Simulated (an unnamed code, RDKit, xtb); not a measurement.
# Isomers of C4H4N2S2, a sample narrowed down, part 2 of 2

A sample of isomers of C4H4N2S2 is drawn. Aim: find which of them has the lowest free energy at 298.15 K, then its properties. The sample is small against all isomers, and the most stable one of this formula need not be in it.

xtb, the unnamed code and PySCF; isolated molecules. The steps go on from the part before.

### Step 7. Are they minima? Harmonic frequencies

The lowest few in one piece go on as finalists. In this search the thermal terms come from GFN2-xTB at its own nearest minimum. The first, c654b:

The input, start.xyz:

```xyz
12
c654b
C     -0.798622     1.550464    -0.059753
C     -0.973696     0.097269    -0.023521
C     -1.501145    -0.714091     0.960665
C     -0.997514    -2.269451    -0.481185
N     -1.443045     2.240841     0.898318
N     -1.511772    -2.044393     0.695443
S      0.152186     2.280748    -1.200470
S     -0.453641    -0.883143    -1.344369
H     -2.136977     1.814064     1.496845
H     -1.349539     3.248447     0.897711
H     -1.875333    -0.362236     1.925350
H     -0.901887    -3.267940    -0.915741
```

The run is started by

```
xtb start.xyz --gfn 2 --ohess tight
```

Standard output, shortened:

```text
* xtb version 6.7.1
[...]
          :  # basis functions                  48          :
[...]
          :  # electrons                        42          :
[...]
          :  Hamiltonian                  GFN2-xTB          :
[...]
          :  net charge                          0          :
          :  unpaired electrons                  0          :
[...]
   *** convergence criteria satisfied after 13 iterations ***
[...]
   *** GEOMETRY OPTIMIZATION CONVERGED AFTER 16 ITERATIONS ***
[...]
   *** convergence criteria satisfied after 3 iterations ***
[...]
         ::                     SUMMARY                     ::
         :::::::::::::::::::::::::::::::::::::::::::::::::::::
         :: total energy             -22.920206249054 Eh    ::
         :: gradient norm              0.000164319249 Eh/a0 ::
         :: HOMO-LUMO gap              1.304893383213 eV    ::
         ::.................................................::
         :: SCC energy               -23.194449201243 Eh    ::
         :: -> isotropic ES            0.023722772457 Eh    ::
         :: -> anisotropic ES          0.003296472566 Eh    ::
         :: -> anisotropic XC          0.014231388960 Eh    ::
         :: -> dispersion             -0.011989583669 Eh    ::
         :: repulsion energy           0.274242952189 Eh    ::
         :: add. restraining           0.000000000000 Eh    ::
         :: total charge              -0.000000000000 e     ::
         :::::::::::::::::::::::::::::::::::::::::::::::::::::
[...]
        21        2.0000           -0.3542670              -9.6401 (HOMO)
        22                         -0.3063131              -8.3352 (LUMO)
[...]
molecular dipole:
                 x           y           z       tot (Debye)
 q only:       -0.653      -0.226       1.063
   full:       -0.763      -0.078       1.270       3.770
molecular quadrupole (traceless):
[...]
          | TOTAL ENERGY              -22.920206249054 Eh   |
          | TOTAL ENTHALPY            -22.835075422999 Eh   |
          | TOTAL FREE ENERGY         -22.877248441980 Eh   |
          | GRADIENT NORM               0.000164341517 Eh/α |
[...]
```

### Step 8. Zero-point energy and free-energy terms

As xtb prints them, at 298.15 K, with its own treatment of low modes:

| label | SMILES | spin | lowest mode (cm⁻¹) | zero-point (kcal/mol) | G − E (kcal/mol) |
| --- | --- | --- | --- | --- | --- |
| c654b | NC(=S)c1cncs1 | singlet | 32 | 47.8 | 27.0 |
| c535a | c1nc2c([nH]1)SSC2 | singlet | 34 | 49.4 | 29.2 |
| c246a | CC(=S)c1ncsn1 | singlet | 42 | 47.8 | 26.6 |

### Step 9. Last filter: a higher level

Single points at CCSD(T)/def2-SVP + MP2/def2-TZVPP - MP2/def2-SVP on the refined geometries decide the order.

c654b, CCSD(T)/def2-SVP:

The input, input.yaml:

```yaml
crystal:
  periodic: [false, false, false]
  atoms:
    - {symbol: C, position_ang: [-0.798622, 1.550464, -0.059753]}
    - {symbol: C, position_ang: [-0.973696, 0.097269, -0.023521]}
    - {symbol: C, position_ang: [-1.501145, -0.714091, 0.960665]}
    - {symbol: C, position_ang: [-0.997514, -2.269451, -0.481185]}
    - {symbol: N, position_ang: [-1.443045, 2.240841, 0.898318]}
    - {symbol: "N", position_ang: [-1.511772, -2.044393, 0.695443]}
    - {symbol: S, position_ang: [0.152186, 2.280748, -1.200470]}
    - {symbol: S, position_ang: [-0.453641, -0.883143, -1.344369]}
    - {symbol: H, position_ang: [-2.136977, 1.814064, 1.496845]}
    - {symbol: H, position_ang: [-1.349539, 3.248447, 0.897711]}
    - {symbol: H, position_ang: [-1.875333, -0.362236, 1.925350]}
    - {symbol: H, position_ang: [-0.901887, -3.267940, -0.915741]}
basis:
  gaussian:
    orbitals: def2-SVP
correlation:
  method: ccsd_t
  frozen_orbitals: {C: 1, S: 5, H: 0, "N": 1}
```

The run is started by

```
dft run input.yaml --threads 4 --pin off --max-ram 7830MiB --events-out events.jsonl --progress --plain --runs-dir runs
```

Standard output, shortened:

```text
Warning: RAYON_NUM_THREADS=4 ignored (pool sized by the plan → 4); use --threads N
Functional definition: HF
  name "HF"
[...]
1402 factors; integrals over basis functions are off by at most 1.2e-3 eV
[...]
mean field -28770.25447814 eV, -1057.2873508927 hartree, gradient 2.2e-6 eV, S^2 0.000000; 1 other end points of the search recorded, 0 dependent functions left out; unrestricted orbitals would lower it
[...]
16 core orbitals not correlated: weight in the atoms' cores, before any rotation towards them, 1.000 or more for the frozen orbitals, at most 0.000 for the correlated occupied ones
reference -28770.25447814 eV, -1057.2873508927 hartree; 21, 21 occupied and 103, 103 virtual orbitals, 1402 factors
second order -30.07451828 eV of doubles, -0.00000000 eV of singles
cycle   1  -30.01763210 eV  change    5.7e-2 eV  update   1.6e-1
[...]
cycle  11  -31.16031180 eV  change    3.3e-5 eV  update   2.9e-5
perturbative correction -1.40473885 eV, -0.0516232004 hartree
Total energy: -28802.81952879 eV, -1058.4840944306 hartree
```

Run time: 20 s. Hardware: 4 threads of Arm Neoverse V2, shared host; peak memory 1.1 GiB.

### Step 10. c654b at MP2/def2-TZVPP

input.yaml, as its differences from that of step 9:

```diff
@@ -1 +1,4 @@
+basis:
+  gaussian:
+    orbitals: def2-TZVPP
 crystal:
@@ -15,7 +18,4 @@
     - {symbol: H, position_ang: [-0.901887, -3.267940, -0.915741]}
-basis:
-  gaussian:
-    orbitals: def2-SVP
 correlation:
-  method: ccsd_t
+  method: mp2
   frozen_orbitals: {C: 1, S: 5, H: 0, "N": 1}
```

The run is started by

```
dft run input.yaml --threads 4 --pin off --max-ram 7830MiB --events-out events.jsonl --progress --plain --runs-dir runs
```

Standard output:

```text
Warning: RAYON_NUM_THREADS=4 ignored (pool sized by the plan → 4); use --threads N
[... 2 set-up lines as earlier in the session ...]
  exchange = exact_x
  correlation = 0
1974 factors; integrals over basis functions are off by at most 1.4e-3 eV
mean field evaluation 1: about -28780.5332 eV, gradient 4.2e1 eV
mean field evaluation 2: about -28781.0988 eV, gradient 4.2e1 eV
mean field evaluation 4: about -28785.8015 eV, gradient 7.0e0 eV
mean field evaluation 8: about -28785.9800 eV, gradient 6.5e-1 eV
mean field evaluation 16: about -28785.9837 eV, gradient 1.9e-6 eV
mean field -28785.98365347 eV, -1057.8653874244 hartree, gradient 1.9e-6 eV, S^2 0.000000; 0 other end points of the search recorded, 0 dependent functions left out; unrestricted orbitals would lower it
16 core orbitals not correlated: weight in the atoms' cores, before any rotation towards them, 1.000 or more for the frozen orbitals, at most 0.000 for the correlated occupied ones
reference -28785.98365347 eV, -1057.8653874244 hartree; 21, 21 occupied and 289, 289 virtual orbitals, 1974 factors
second order -37.46255731 eV of doubles, -0.00000000 eV of singles
Total energy: -28823.44621078 eV, -1059.2421110125 hartree
```

It took 7.8 s on 4 threads of Arm Neoverse V2, shared host; peak memory 1.1 GiB.

### Step 11. c535a at CCSD(T)/def2-SVP

The input, input.yaml:

```yaml
crystal:
  periodic: [false, false, false]
  atoms:
    - {symbol: C, position_ang: [-1.346868, -0.963087, -0.131746]}
    - {symbol: C, position_ang: [-0.413215, -0.133297, 1.585661]}
    - {symbol: C, position_ang: [0.592798, -0.346031, 0.675292]}
    - {symbol: C, position_ang: [-0.072275, 0.525651, 2.881437]}
    - {symbol: N, position_ang: [-1.612442, -0.520157, 1.072814]}
    - {symbol: "N", position_ang: [-0.010148, -0.874999, -0.428212]}
    - {symbol: S, position_ang: [2.234145, 0.141574, 1.023757]}
    - {symbol: S, position_ang: [1.736482, 0.302494, 3.097273]}
    - {symbol: H, position_ang: [-2.067310, -1.369364, -0.841090]}
    - {symbol: H, position_ang: [0.441445, -1.179637, -1.280282]}
    - {symbol: H, position_ang: [-0.537024, 0.029693, 3.747160]}
    - {symbol: H, position_ang: [-0.349036, 1.594147, 2.893064]}
basis:
  gaussian:
    orbitals: def2-SVP
correlation:
  method: ccsd_t
  frozen_orbitals: {C: 1, S: 5, H: 0, "N": 1}
```

The run is started by

```
dft run input.yaml --threads 4 --pin off --max-ram 7830MiB --events-out events.jsonl --progress --plain --runs-dir runs
```

Standard output, shortened:

```text
Warning: RAYON_NUM_THREADS=4 ignored (pool sized by the plan → 4); use --threads N
[... 2 set-up lines as earlier in the session ...]
[...]
1400 factors; integrals over basis functions are off by at most 1.1e-3 eV
[...]
mean field -28769.89842096 eV, -1057.2742660326 hartree, gradient 2.3e-6 eV, S^2 0.000000; 1 other end points of the search recorded, 0 dependent functions left out
16 core orbitals not correlated: weight in the atoms' cores, before any rotation towards them, 1.000 or more for the frozen orbitals, at most 0.000 for the correlated occupied ones
reference -28769.89842096 eV, -1057.2742660326 hartree; 21, 21 occupied and 103, 103 virtual orbitals, 1400 factors
second order -30.01738345 eV of doubles, -0.00000000 eV of singles
cycle   1  -30.15561411 eV  change   -1.4e-1 eV  update   1.4e-1
[...]
cycle  10  -31.20129158 eV  change    3.7e-6 eV  update   3.6e-5
perturbative correction -1.32147792 eV, -0.0485634179 hartree
Total energy: -28802.42119046 eV, -1058.4694557672 hartree
```

It took 19 s on 4 threads of Arm Neoverse V2, shared host; peak memory 1.1 GiB.

For c654b, c246a the log finds that unrestricted Hartree-Fock orbitals lie lower, a sign to watch the closed-shell reference there.

### Step 12. Putting it together

Energies in kcal/mol from c654b; G adds the thermal terms to the CCSD(T)/def2-SVP + MP2/def2-TZVPP - MP2/def2-SVP energy. The columns left of the relaxed level are at the tight-binding geometries.

| label | SMILES | spin | GFN2-xTB | HF/STO-3G | r2SCAN-D4/def2-SVP | PBE0-D3(BJ)/def2-SVP | HF/def2-SVP | MP2/def2-SVP | CCSD(T)/def2-SVP + MP2/def2-TZVPP - MP2/def2-SVP | G | share at equilibrium | T1 |
| --- | --- | --- | --- | --- | --- | --- | --- | --- | --- | --- | --- | --- |
| c654b | NC(=S)c1cncs1 | singlet | 0.0 | 0.0 | 0.0 | 0.0 | 0.0 | 0.0 | 0.0 | 0.0 | 100.0 % | 0.018 |
| c535a | c1nc2c([nH]1)SSC2 | singlet | -21.2 | -40.8 | 12.2 | 6.6 | 8.2 | 9.5 | 7.9 | 10.1 | < 0.1 % | 0.012 |
| c246a | CC(=S)c1ncsn1 | singlet | 2.1 | -3.2 | 19.0 | 19.4 | 18.0 | 13.9 | 12.1 | 11.8 | < 0.1 % | 0.017 |

Lowest found: c654b, `NC(=S)c1cncs1`, a singlet. Bond lengths: C1–C2 1.464 Å, C2–C3 1.380 Å, C1–N5 1.345 Å, C3–N6 1.357 Å, C4–N6 1.304 Å, C1–S7 1.655 Å, C2–S8 1.725 Å, C4–S8 1.721 Å, N5–H9 1.011 Å, N5–H10 1.012 Å, C3–H11 1.093 Å, C4–H12 1.093 Å. Some angles: C1–C2–C3 130.3°, C1–C2–S8 120.6°, C3–C2–S8 109.1°, C2–C1–N5 115.7°, C2–C1–S7 121.6°, N5–C1–S7 122.7°, C2–C3–N6 116.1°, C3–N6–C4 110.0°, N6–C4–S8 116.0°, C2–S8–C4 88.8°.

```xyz
12

C    -0.7986    1.5505   -0.0598
C    -0.9737    0.0973   -0.0235
C    -1.5011   -0.7141    0.9607
C    -0.9975   -2.2695   -0.4812
N    -1.4430    2.2408    0.8983
N    -1.5118   -2.0444    0.6954
S     0.1522    2.2807   -1.2005
S    -0.4536   -0.8831   -1.3444
H    -2.1370    1.8141    1.4968
H    -1.3495    3.2484    0.8977
H    -1.8753   -0.3622    1.9253
H    -0.9019   -3.2679   -0.9157
```

### Step 13. Results

The summary covers parts 1 to 2.

| quantity | value |
| --- | --- |
| lowest structure found | NC(=S)c1cncs1, singlet |
| next finalist | c1nc2c([nH]1)SSC2, singlet, 10.1 kcal/mol higher in G |
| share at equilibrium, among the finalists | 100.0 % |
| funnel | 8 starts, 8 minima at GFN2-xTB, 9 screening runs, 3 relaxed, 3 ranked |

`NC(=S)c1cncs1` comes out lowest. The margin of 10.1 kcal/mol over the next finalist is beyond the usual error of the last level; it says nothing of structures that weren't ranked. r2SCAN-D4/def2-SVP, PBE0-D3(BJ)/def2-SVP, HF/def2-SVP and MP2/def2-SVP already put its bonding pattern lowest among the structures in one piece; GFN2-xTB and HF/STO-3G favour the singlet c1nc2c([nH]1)SSC2. The search is not exhaustive (a finite list of starts, one conformer a finalist), so a lower isomer can't be ruled out. Only 5 drawn patterns were tried, so whole families of isomers are missing, and the result ranks this sample alone. The lowest isomer need not be the one that is made and kept in a bottle, which depends on barriers.
